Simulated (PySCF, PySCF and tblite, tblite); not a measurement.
**CF3CH(OH)CH3 (C₃H₅F₃O): conformers and averaged spectra**

Which conformers does CF3CH(OH)CH3 (C₃H₅F₃O) (`C[C@H](O)C(F)(F)F`) populate, and what do their averaged NMR parameters look like?

Computed with tblite 0.8.0 (tight binding) and PySCF 2.14.0 (DFT, with response routines of our own); each step states its level. Atoms count from 0 throughout.

### 1 The starting structure

12 atoms, charge 0, multiplicity 1; geometry from: MMFF94s geometry.

Bonds of the start (Å): C0–C1 1.54, C0–H7 1.10, C0–H8 1.09, C0–H9 1.08, C1–C3 1.53, C1–H10 1.09, C1–O2 1.43, C3–F4 1.36, C3–F5 1.36, C3–F6 1.35, O2–H11 0.98.

### 2 GFN2-xTB relaxation, conformer 1

What the job is given:

```
{"job": {"xc": "GFN2-xTB", "basis": "xTB", "kind": "relax"}, "charge": 0, "multiplicity": 1}
C      1.220800    -0.291100     0.474400
C      0.160600     0.275300    -0.489400
O      0.102700     1.689500    -0.260500
C     -1.187900    -0.423200    -0.302700
F     -1.082900    -1.768300    -0.457400
F     -1.676800    -0.209200     0.948100
F     -2.104400     0.026900    -1.178700
H      0.930200    -0.111100     1.522300
H      1.362700    -1.365400     0.325800
H      2.168500     0.216100     0.331700
H      0.501400     0.121300    -1.512000
H     -0.393600     1.838700     0.572300
```

Run with:

```sh
$ OMP_NUM_THREADS=1 python ens_run.py task.json out
```

This one command runs the whole study; its stages follow in the order run.

Log:

```text
step      E/eV     max force
  0    -741.22912    1.551
  1    -741.29304    0.696
  2    -741.31650    0.454
  3    -741.32662    0.358
  4    -741.33268    0.224
  5    -741.33686    0.194
  6    -741.34043    0.141
  7    -741.34236    0.109
  8    -741.34351    0.088
  9    -741.34432    0.075
 10    -741.34496    0.069
 11    -741.34545    0.072
 12    -741.34588    0.055
 13    -741.34629    0.061
 14    -741.34664    0.051
 15    -741.34692    0.045
 16    -741.34719    0.044
 17    -741.34749    0.046
 18    -741.34781    0.052
 19    -741.34816    0.051
 20    -741.34851    0.055
 21    -741.34886    0.050
 22    -741.34911    0.041
 23    -741.34921    0.020
 24    -741.34921    0.020
 25    -741.34924    0.017
 26    -741.34928    0.020
 27    -741.34931    0.021
 28    -741.34936    0.021
 29    -741.34939    0.020
 30    -741.34943    0.017
 31    -741.34946    0.016
 32    -741.34951    0.020
 33    -741.34955    0.019
 34    -741.34958    0.017
 35    -741.34962    0.016
 36    -741.34964    0.015
 37    -741.34966    0.015
 38    -741.34968    0.011
 39    -741.34969    0.011
 40    -741.34970    0.009
 41    -741.34971    0.010
 42    -741.34973    0.010
 43    -741.34974    0.010
 44    -741.34975    0.010
 45    -741.34976    0.010
 46    -741.34978    0.012
 47    -741.34979    0.016
 48    -741.34982    0.019
 49    -741.34984    0.014
 50    -741.34986    0.011
 51    -741.34988    0.009
 52    -741.34989    0.008
 53    -741.34989    0.006
 54    -741.34990    0.005
 55    -741.34990    0.004
 56    -741.34990    0.004
 57    -741.34990    0.004
```

Gain 0.121 eV; displacement 0.07 Å root mean square.

**GFN2-xTB relaxation, conformer 2**

What the job is given:

```
{"job": {"xc": "GFN2-xTB", "basis": "xTB", "kind": "relax"}, "charge": 0, "multiplicity": 1}
C     -1.288400     0.408700     0.353200
C     -0.138700    -0.181300    -0.432700
O     -0.268400    -1.621500    -0.399800
C      1.213800     0.299100     0.123600
F      1.358400     1.626100     0.003200
F      1.363400    -0.015100     1.434700
F      2.227800    -0.296500    -0.552000
H     -1.277000     0.082000     1.401600
H     -1.265500     1.502000     0.336600
H     -2.255000     0.077500    -0.065000
H     -0.212800     0.120800    -1.473100
H      0.543800    -2.002500    -0.756300
```

Log:

```text
step      E/eV     max force
  0    -741.20759    1.381
  1    -741.27233    0.514
  2    -741.28752    0.296
  3    -741.29404    0.254
  4    -741.29773    0.130
  5    -741.29933    0.117
  6    -741.30087    0.079
  7    -741.30150    0.061
  8    -741.30179    0.051
  9    -741.30193    0.033
 10    -741.30193    0.033
 11    -741.30198    0.027
 12    -741.30210    0.027
 13    -741.30216    0.027
 14    -741.30226    0.026
 15    -741.30233    0.020
 16    -741.30240    0.020
 17    -741.30246    0.025
 18    -741.30253    0.029
 19    -741.30260    0.027
 20    -741.30267    0.019
 21    -741.30273    0.018
 22    -741.30278    0.023
 23    -741.30284    0.024
 24    -741.30290    0.021
 25    -741.30295    0.018
 26    -741.30299    0.017
 27    -741.30302    0.018
 28    -741.30305    0.017
 29    -741.30307    0.013
 30    -741.30309    0.013
 31    -741.30310    0.011
 32    -741.30312    0.010
 33    -741.30313    0.009
 34    -741.30314    0.009
 35    -741.30315    0.012
 36    -741.30317    0.011
 37    -741.30318    0.009
 38    -741.30319    0.008
 39    -741.30319    0.009
 40    -741.30321    0.010
 41    -741.30322    0.012
 42    -741.30324    0.013
 43    -741.30326    0.013
 44    -741.30328    0.012
 45    -741.30330    0.012
 46    -741.30331    0.008
 47    -741.30332    0.005
 48    -741.30332    0.004
```

Relaxing gained 0.096 eV and moved the atoms by 0.04 Å on average (rms).

### 3 DFT optimisation, start 1: PBE0-D3(BJ)/def2-SVP

What the job is given:

```
{"job": {"kind": "geom", "xc": "PBE0", "basis": "def2-SVP", "d3": "d3bj", "grid": 1, "maxiter": 40}, "charge": 0, "multiplicity": 1}
C      1.205603    -0.292890     0.489288
C      0.180530     0.294971    -0.477923
O      0.003959     1.672215    -0.325597
C     -1.167450    -0.423830    -0.291975
F     -1.059471    -1.752570    -0.433643
F     -1.667983    -0.204179     0.937610
F     -2.094747    -0.014335    -1.161717
H      0.863154    -0.177427     1.516550
H      1.357409    -1.348777     0.284785
H      2.148969     0.232692     0.370909
H      0.487640     0.144439    -1.518585
H     -0.256415     1.869006     0.584271
```

Log:

```text
step      E/eV     max force
  0    -13367.04969   0.8303
  1    -13367.07852   0.2438
  2    -13367.07885   0.0769
  3    -13367.08033   0.0874
  4    -13367.08050   0.0365
  5    -13367.08053   0.0049
```

Run time: 32 s. Hardware: 1 thread of Arm Neoverse V1, shared host; peak memory 0.51 GiB.

The energy fell by 0.031 eV, and the atoms moved 0.03 Å (root mean square).

### 4 DFT optimisation, start 2: PBE0-D3(BJ)/def2-SVP

What the job is given:

```
{"job": {"kind": "geom", "xc": "PBE0", "basis": "def2-SVP", "d3": "d3bj", "grid": 1, "maxiter": 40}, "charge": 0, "multiplicity": 1}
C     -1.302909     0.405609     0.366640
C     -0.155368    -0.197450    -0.432907
O     -0.235191    -1.591886    -0.363282
C      1.190632     0.285159     0.131578
F      1.358558     1.604341    -0.035135
F      1.344363     0.030365     1.432412
F      2.216646    -0.316805    -0.502193
H     -1.242967     0.067506     1.397738
H     -1.256942     1.490253     0.332694
H     -2.243046     0.066289    -0.056703
H     -0.185767     0.153724    -1.478513
H      0.645839    -1.984590    -0.401899
```

Log:

```text
step      E/eV     max force
  0    -13367.00984   0.7779
  1    -13367.04237   1.6454
  2    -13366.98814   0.9817
  3    -13367.07278   0.4009
  4    -13367.08276   0.3880
  5    -13367.07951   0.3807
  6    -13367.09192   0.2242
  7    -13367.09462   0.2414
  8    -13367.09588   0.0242
```

It took 49 s on 1 thread of Arm Neoverse V1, shared host; peak memory 0.51 GiB.

The energy fell by 0.086 eV, and the atoms moved 0.11 Å (root mean square).

### 5 DFT optimisation, start 3: PBE0-D3(BJ)/def2-SVP

What the job is given:

```
{"job": {"kind": "geom", "xc": "PBE0", "basis": "def2-SVP", "d3": "d3bj", "grid": 1, "maxiter": 40}, "charge": 0, "multiplicity": 1}
C     -1.224256    -0.253614    -0.240903
C      0.064285     0.395004     0.249274
O      0.303745     1.575485    -0.535586
C      1.235182    -0.600060     0.198928
F      2.380662    -0.040356     0.649931
F      0.980317    -1.672386     0.988343
F      1.459240    -1.062666    -1.050485
H     -1.473774    -1.142052     0.346950
H     -2.059357     0.452027    -0.173272
H     -1.140337    -0.540918    -1.294723
H     -0.065360     0.722063     1.286881
H     -0.460348     2.167472    -0.425338
```

Log:

```text
step      E/eV     max force
  0    -13366.80723   1.6213
  1    -13366.97562   0.6094
  2    -13366.98544   0.1273
  3    -13366.98568   0.0456
  4    -13366.98579   0.0206
```

Wall time 26 s (1 thread of Arm Neoverse V1, shared host); peak memory 0.52 GiB.

Gain 0.179 eV; displacement 0.07 Å root mean square.

### 6 Shieldings, conformer 1: PBE0/pcSseg-1 in chloroform

What the job is given:

```
{"job": {"xc": "PBE0", "basis": "pcSseg-1", "solvent": "chloroform", "kind": "nmr", "pop": true}, "charge": 0, "multiplicity": 1}
C      1.212264    -0.292303     0.478598
C      0.168938     0.284123    -0.460457
O     -0.005005     1.661187    -0.308591
C     -1.174971    -0.413371    -0.295640
F     -1.060402    -1.738303    -0.417495
F     -1.683159    -0.158272     0.922733
F     -2.062297     0.003935    -1.191490
H      0.890658    -0.180356     1.526170
H      1.382793    -1.360633     0.286858
H      2.157316     0.250450     0.343470
H      0.469245     0.119880    -1.507928
H     -0.294182     1.822978     0.597744
```

Log:

```text
coarse grid: 10704 points
cycle   1  E = -491.3161498675  dE =  1.055e+00  |g| = 1.014e+00  |ddm| = 2.883e+00
cycle   2  E = -491.1427527448  dE =  1.734e-01  |g| = 1.479e+00  |ddm| = 1.283e+00
cycle   3  E = -491.4885092998  dE = -3.458e-01  |g| = 6.555e-02  |ddm| = 7.981e-01
cycle   4  E = -491.4891313108  dE = -6.220e-04  |g| = 3.816e-02  |ddm| = 6.797e-02
cycle   5  E = -491.4894617210  dE = -3.304e-04  |g| = 5.921e-03  |ddm| = 2.909e-02
cycle   6  E = -491.4894673263  dE = -5.605e-06  |g| = 2.341e-03  |ddm| = 4.425e-03
final grid: 106504 points
cycle   7  E = -491.5598550149  dE = -4.285e-05  |g| = 9.920e-03  |ddm| = 2.419e-02
cycle   8  E = -491.5598375957  dE =  1.742e-05  |g| = 1.418e-02  |ddm| = 1.450e-02
cycle   9  E = -491.5598730771  dE = -3.548e-05  |g| = 6.289e-04  |ddm| = 8.331e-03
cycle  10  E = -491.5598731473  dE = -7.018e-08  |g| = 2.267e-04  |ddm| = 5.526e-04
cycle  11  E = -491.5598731584  dE = -1.111e-08  |g| = 4.172e-05  |ddm| = 1.707e-04
cycle  12  E = -491.5598731587  dE = -2.755e-10  |g| = 1.397e-05  |ddm| = 3.280e-05
converged SCF energy = -491.5598731587

GIAO shielding tensors (ppm)
atom      isotropic    diamagn.    paramagn.     s11        s22        s33       span
  0 C      166.535     248.545     -82.010    148.772    163.343    187.488     38.715
  1 C      115.589     245.461    -129.872     94.978    111.240    140.548     45.570
  2 O      293.986     389.720     -95.734    255.892    300.890    325.176     69.284
  3 C       53.208     243.674    -190.466     47.559     54.628     57.437      9.878
  4 F      273.102     473.917    -200.815    191.620    283.652    344.033    152.413
  5 F      285.994     474.908    -188.914    201.075    300.614    356.292    155.217
  6 F      271.783     471.768    -199.985    189.727    276.242    349.379    159.651
  7 H       30.063      29.846       0.217     26.316     29.177     34.696      8.380
  8 H       29.823      29.213       0.611     24.979     28.257     36.234     11.255
  9 H       29.786      28.655       1.130     25.855     27.163     36.338     10.483
 10 H       27.405      29.221      -1.816     25.188     26.067     30.960      5.772
 11 H       30.315      32.216      -1.901     22.059     27.936     40.949     18.891
```

Run time: 13 s. Hardware: 1 thread of Arm Neoverse V1, shared host; peak memory 0.84 GiB.

Key values: HOMO -8.53 eV, LUMO 1.62 eV; dipole 2.24 D.

### 7 Single-point energy, conformer 1: B3LYP/def2-TZVP in chloroform

The job, as its differences from that of step 6:

```diff
@@ -1,2 +1,2 @@
-{"job": {"xc": "PBE0", "basis": "pcSseg-1", "solvent": "chloroform", "kind": "nmr", "pop": true}, "charge": 0, "multiplicity": 1}
+{"job": {"xc": "B3LYP", "basis": "def2-TZVP", "solvent": "chloroform", "kind": "sp"}, "charge": 0, "multiplicity": 1}
 C      1.212264    -0.292303     0.478598
```

Log:

```text
coarse grid: 10704 points
cycle   1  E = -492.1071137369  dE =  1.049e+00  |g| = 1.124e+00  |ddm| = 2.651e+00
cycle   2  E = -491.8055086802  dE =  3.016e-01  |g| = 1.803e+00  |ddm| = 1.444e+00
cycle   3  E = -492.3086863933  dE = -5.032e-01  |g| = 9.080e-02  |ddm| = 9.432e-01
cycle   4  E = -492.3097691781  dE = -1.083e-03  |g| = 5.915e-02  |ddm| = 9.894e-02
cycle   5  E = -492.3104957706  dE = -7.266e-04  |g| = 1.030e-02  |ddm| = 3.768e-02
cycle   6  E = -492.3105105191  dE = -1.475e-05  |g| = 4.083e-03  |ddm| = 8.075e-03
cycle   7  E = -492.3105133263  dE = -2.807e-06  |g| = 4.545e-04  |ddm| = 2.791e-03
final grid: 106504 points
cycle   8  E = -492.3125310339  dE = -9.644e-05  |g| = 6.311e-03  |ddm| = 6.983e-02
cycle   9  E = -492.3125255615  dE =  5.472e-06  |g| = 8.376e-03  |ddm| = 8.341e-03
cycle  10  E = -492.3125382885  dE = -1.273e-05  |g| = 7.219e-04  |ddm| = 4.677e-03
cycle  11  E = -492.3125383426  dE = -5.413e-08  |g| = 3.731e-04  |ddm| = 5.516e-04
cycle  12  E = -492.3125383693  dE = -2.670e-08  |g| = 4.591e-05  |ddm| = 2.350e-04
cycle  13  E = -492.3125383696  dE = -2.427e-10  |g| = 2.513e-05  |ddm| = 4.120e-05
converged SCF energy = -492.3125383696
```

It took 13 s on 1 thread of Arm Neoverse V1, shared host; peak memory 0.97 GiB.

In short: HOMO -8.30 eV, LUMO 0.96 eV; dipole 2.30 D.

### 8 Shieldings, conformer 2: PBE0/pcSseg-1 in chloroform

What the job is given:

```
{"job": {"xc": "PBE0", "basis": "pcSseg-1", "solvent": "chloroform", "kind": "nmr", "pop": false}, "charge": 0, "multiplicity": 1}
C     -1.296691     0.403260     0.367576
C     -0.130275    -0.209362    -0.372601
O     -0.195425    -1.597955    -0.242994
C      1.203267     0.296703     0.163142
F      1.357182     1.601520    -0.071177
F      1.341224     0.096822     1.471003
F      2.213339    -0.347020    -0.447373
H     -1.254405     0.116709     1.427741
H     -1.281262     1.498797     0.287922
H     -2.234563     0.026113    -0.060112
H     -0.151810     0.108401    -1.435086
H      0.563268    -1.981473    -0.697611
```

Log:

```text
coarse grid: 10704 points
cycle   1  E = -491.3140081999  dE =  1.061e+00  |g| = 1.017e+00  |ddm| = 2.882e+00
cycle   2  E = -491.1353848789  dE =  1.786e-01  |g| = 1.489e+00  |ddm| = 1.302e+00
cycle   3  E = -491.4876540359  dE = -3.523e-01  |g| = 6.223e-02  |ddm| = 8.153e-01
cycle   4  E = -491.4881686168  dE = -5.146e-04  |g| = 3.841e-02  |ddm| = 6.636e-02
cycle   5  E = -491.4884994306  dE = -3.308e-04  |g| = 5.158e-03  |ddm| = 2.843e-02
cycle   6  E = -491.4885035564  dE = -4.126e-06  |g| = 2.094e-03  |ddm| = 3.548e-03
final grid: 106504 points
cycle   7  E = -491.5597222854  dE = -4.251e-05  |g| = 9.961e-03  |ddm| = 2.076e-02
cycle   8  E = -491.5597053042  dE =  1.698e-05  |g| = 1.419e-02  |ddm| = 1.426e-02
cycle   9  E = -491.5597402523  dE = -3.495e-05  |g| = 6.044e-04  |ddm| = 8.251e-03
cycle  10  E = -491.5597403182  dE = -6.596e-08  |g| = 2.329e-04  |ddm| = 5.479e-04
cycle  11  E = -491.5597403301  dE = -1.190e-08  |g| = 3.758e-05  |ddm| = 1.740e-04
cycle  12  E = -491.5597403303  dE = -2.088e-10  |g| = 1.419e-05  |ddm| = 3.127e-05
converged SCF energy = -491.5597403303

GIAO shielding tensors (ppm)
atom      isotropic    diamagn.    paramagn.     s11        s22        s33       span
  0 C      169.138     247.026     -77.888    155.203    165.178    187.033     31.830
  1 C      115.443     245.140    -129.697    100.444    105.786    140.101     39.657
  2 O      302.023     389.038     -87.014    264.739    280.698    360.632     95.893
  3 C       53.104     244.133    -191.029     46.392     55.581     57.338     10.946
  4 F      274.388     473.623    -199.235    191.523    284.132    347.510    155.987
  5 F      286.224     473.773    -187.549    204.525    302.668    351.480    146.956
  6 F      273.158     473.455    -200.297    182.927    280.258    356.289    173.362
  7 H       29.877      28.847       1.030     25.868     28.818     34.946      9.078
  8 H       29.984      28.696       1.288     25.207     28.510     36.234     11.028
  9 H       29.767      28.105       1.662     25.615     27.153     36.533     10.918
 10 H       27.249      29.895      -2.646     24.612     26.077     31.057      6.445
 11 H       29.643      31.303      -1.660     19.497     27.046     42.386     22.890
```

It took 11 s on 1 thread of Arm Neoverse V1, shared host; peak memory 0.86 GiB.

In short: HOMO -8.50 eV, LUMO 1.60 eV; dipole 1.77 D.

### 9 Single-point energy, conformer 2: B3LYP/def2-TZVP in chloroform

The job, as its differences from that of step 8:

```diff
@@ -1,2 +1,2 @@
-{"job": {"xc": "PBE0", "basis": "pcSseg-1", "solvent": "chloroform", "kind": "nmr", "pop": false}, "charge": 0, "multiplicity": 1}
+{"job": {"xc": "B3LYP", "basis": "def2-TZVP", "solvent": "chloroform", "kind": "sp"}, "charge": 0, "multiplicity": 1}
 C     -1.296691     0.403260     0.367576
```

Log:

```text
coarse grid: 10704 points
cycle   1  E = -492.1046808443  dE =  1.054e+00  |g| = 1.126e+00  |ddm| = 2.654e+00
cycle   2  E = -491.7924672290  dE =  3.122e-01  |g| = 1.818e+00  |ddm| = 1.750e+00
cycle   3  E = -492.3076913681  dE = -5.152e-01  |g| = 8.826e-02  |ddm| = 1.206e+00
cycle   4  E = -492.3086077738  dE = -9.164e-04  |g| = 6.113e-02  |ddm| = 9.876e-02
cycle   5  E = -492.3093553523  dE = -7.476e-04  |g| = 9.279e-03  |ddm| = 3.806e-02
cycle   6  E = -492.3093662543  dE = -1.090e-05  |g| = 4.083e-03  |ddm| = 8.390e-03
cycle   7  E = -492.3093691991  dE = -2.945e-06  |g| = 3.825e-04  |ddm| = 2.960e-03
final grid: 106504 points
cycle   8  E = -492.3129871331  dE = -9.545e-05  |g| = 6.727e-03  |ddm| = 6.354e-02
cycle   9  E = -492.3129800419  dE =  7.091e-06  |g| = 9.310e-03  |ddm| = 8.374e-03
cycle  10  E = -492.3129950668  dE = -1.502e-05  |g| = 6.944e-04  |ddm| = 4.817e-03
cycle  11  E = -492.3129951194  dE = -5.260e-08  |g| = 3.556e-04  |ddm| = 5.654e-04
cycle  12  E = -492.3129951452  dE = -2.583e-08  |g| = 5.031e-05  |ddm| = 2.750e-04
cycle  13  E = -492.3129951455  dE = -3.162e-10  |g| = 2.558e-05  |ddm| = 5.035e-05
converged SCF energy = -492.3129951455
```

It took 12 s on 1 thread of Arm Neoverse V1, shared host; peak memory 0.98 GiB.

Key values: HOMO -8.29 eV, LUMO 0.94 eV; dipole 1.81 D.

[end of part 1 of 2]
